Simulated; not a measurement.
# Be3H2: one candidate structure

Aim: relax Be3H2 from this start, Zr3Ga2 type (P4/mbm, No. 127), and see where it ends.

Program: an electronic-structure code. Level of theory: DFT PBE, scalar-relativistic, plane waves, PAW. These are calculated values, not measurements.

### Step 1. The starting structure

The structure is tetragonal, space group P4/mbm (No. 127). The conventional cell has a = 5.471 Å, b = 5.471 Å, c = 2.749 Å, α = 90.00°, β = 90.00°, γ = 90.00°. Around Be (site symmetry 4/m) lie 4 H at 2.18 Å and 8 Be at 2.43 Å. Around Be (site symmetry m2m) lie 6 H at 2.07 to 2.17 Å. H (site symmetry m2m) is surrounded by 1 H at 1.86 Å and 8 Be at 2.07 to 2.18 Å.

As a file:

```
CELL_PARAMETERS angstrom
5.47105 0.00000 0.00000
0.00000 5.47105 0.00000
0.00000 0.00000 2.74855
ATOMIC_POSITIONS crystal
Be 0.00000 0.00000 0.00000
Be 0.50000 0.50000 0.00000
Be 0.18000 0.68000 0.50000
Be 0.32000 0.18000 0.50000
Be 0.82000 0.32000 0.50000
Be 0.68000 0.82000 0.50000
H 0.38000 0.88000 0.00000
H 0.12000 0.38000 0.00000
H 0.62000 0.12000 0.00000
H 0.88000 0.62000 0.00000
```

This is candidate A: Zr3Ga2 type (P4/mbm, No. 127).

### Step 2. Quick check of gap, pressure and forces (candidate A)

input.yaml reads:

```yaml
crystal:
  lattice:
    - [5.4710502293, 0.0, 0.0]
    - [0.0, 5.4710502293, 0.0]
    - [0.0, 0.0, 2.7485531973]
  atoms:
    - { symbol: Be, position: [0.0, 0.0, 0.0] }
    - { symbol: Be, position: [0.5, 0.5, 0.0] }
    - { symbol: Be, position: [0.18, 0.68, 0.5] }
    - { symbol: Be, position: [0.32, 0.18, 0.5] }
    - { symbol: Be, position: [0.82, 0.32, 0.5] }
    - { symbol: Be, position: [0.68, 0.82, 0.5] }
    - { symbol: H, position: [0.38, 0.88, 0.0] }
    - { symbol: H, position: [0.12, 0.38, 0.0] }
    - { symbol: H, position: [0.62, 0.12, 0.0] }
    - { symbol: H, position: [0.88, 0.62, 0.0] }
basis:
  ecutwfc: 420
kpoints:
  mp_grid: { grid: [4, 4, 6] }
hamiltonian:
  xc: pbe
scf:
  occupations: { method: gaussian, width: 0.1 }
  lower_state_search: "off"
output:
  forces: true
  stress: true
  eigenvalues: true
```

Started as:

```
$ dft run input.yaml --threads 1 --pin off --max-ram 2560MiB --backend cpu --events-out ev --progress --plain --runs-dir out
```

Log, shortened:

```text
Warning: RAYON_NUM_THREADS=1 ignored (pool sized by the plan → 1); use --threads N
[...]
Pseudopotentials: kind: paw
Pseudopotential: Be, paw, valence charge 2, recommended cutoff 420 eV (normal), Be.paw
Pseudopotential: H, paw, valence charge 1, recommended cutoff 420 eV (normal), H.paw
Functional definition: PBE
[...]
Crystal: 10 atoms, lattice volume = 82.271 Å³
Basis set: ecut = 420 eV, 1597 PW (Γ), exchange–correlation on 80×80×40 points (8 copies of the dense FFT grid, shifted against one another)
Bands: 18, of which v1, the nominal top of the filled ones, is band 8 counted from 1 (7 counted from 0)
Symmetry: 16 space group operations
Space group: P4/mbm (ITA 127), of the structure as read, at distance tolerance 4.3e-5 Å
[...]
  atom   3  Be     0.22037384     0.22037384    -0.00000000
  atom   4  Be    -0.22037384     0.22037384     0.00000000
  atom   5  Be    -0.22037384    -0.22037384     0.00000000
  atom   6  Be     0.22037384    -0.22037384    -0.00000000
  atom   7  H     -0.28049859    -0.28049859     0.00000000
  atom   8  H      0.28049859    -0.28049859    -0.00000000
[...]
--- Stress (GPa, compression-positive) ---
      -15.922979       0.000000      -0.000000
        0.000000     -15.922979       0.000000
       -0.000000       0.000000     -28.358364
  P = ⅓ Tr σ = -20.0681 GPa (-200.681 kbar)
--- Band table (eV; the first three rows and the last of 24) ---
  k-point 0: bands = ["-5.9963", "-2.8327", "-1.9795", "-1.9795", "-0.7631", "2.4658", "2.4658", "3.5308", "4.5243", "9.6058", "9.6058", "9.7154", "11.3144", "11.4639", "13.1256", "13.1256", "13.3981", "13.5729"]
[...]
```

Run time: 1.1 s. Hardware: 1 thread of Intel Xeon 6975P-C (Granite Rapids), shared host; peak memory 0.38 GiB.

The probe gives pressure -20.1 GPa, largest force 0.40 eV/Å, gap on this mesh none (metal). Stress or forces are large, so a loose relaxation on a coarse mesh comes first.

(Continued in part 2 of 3.)
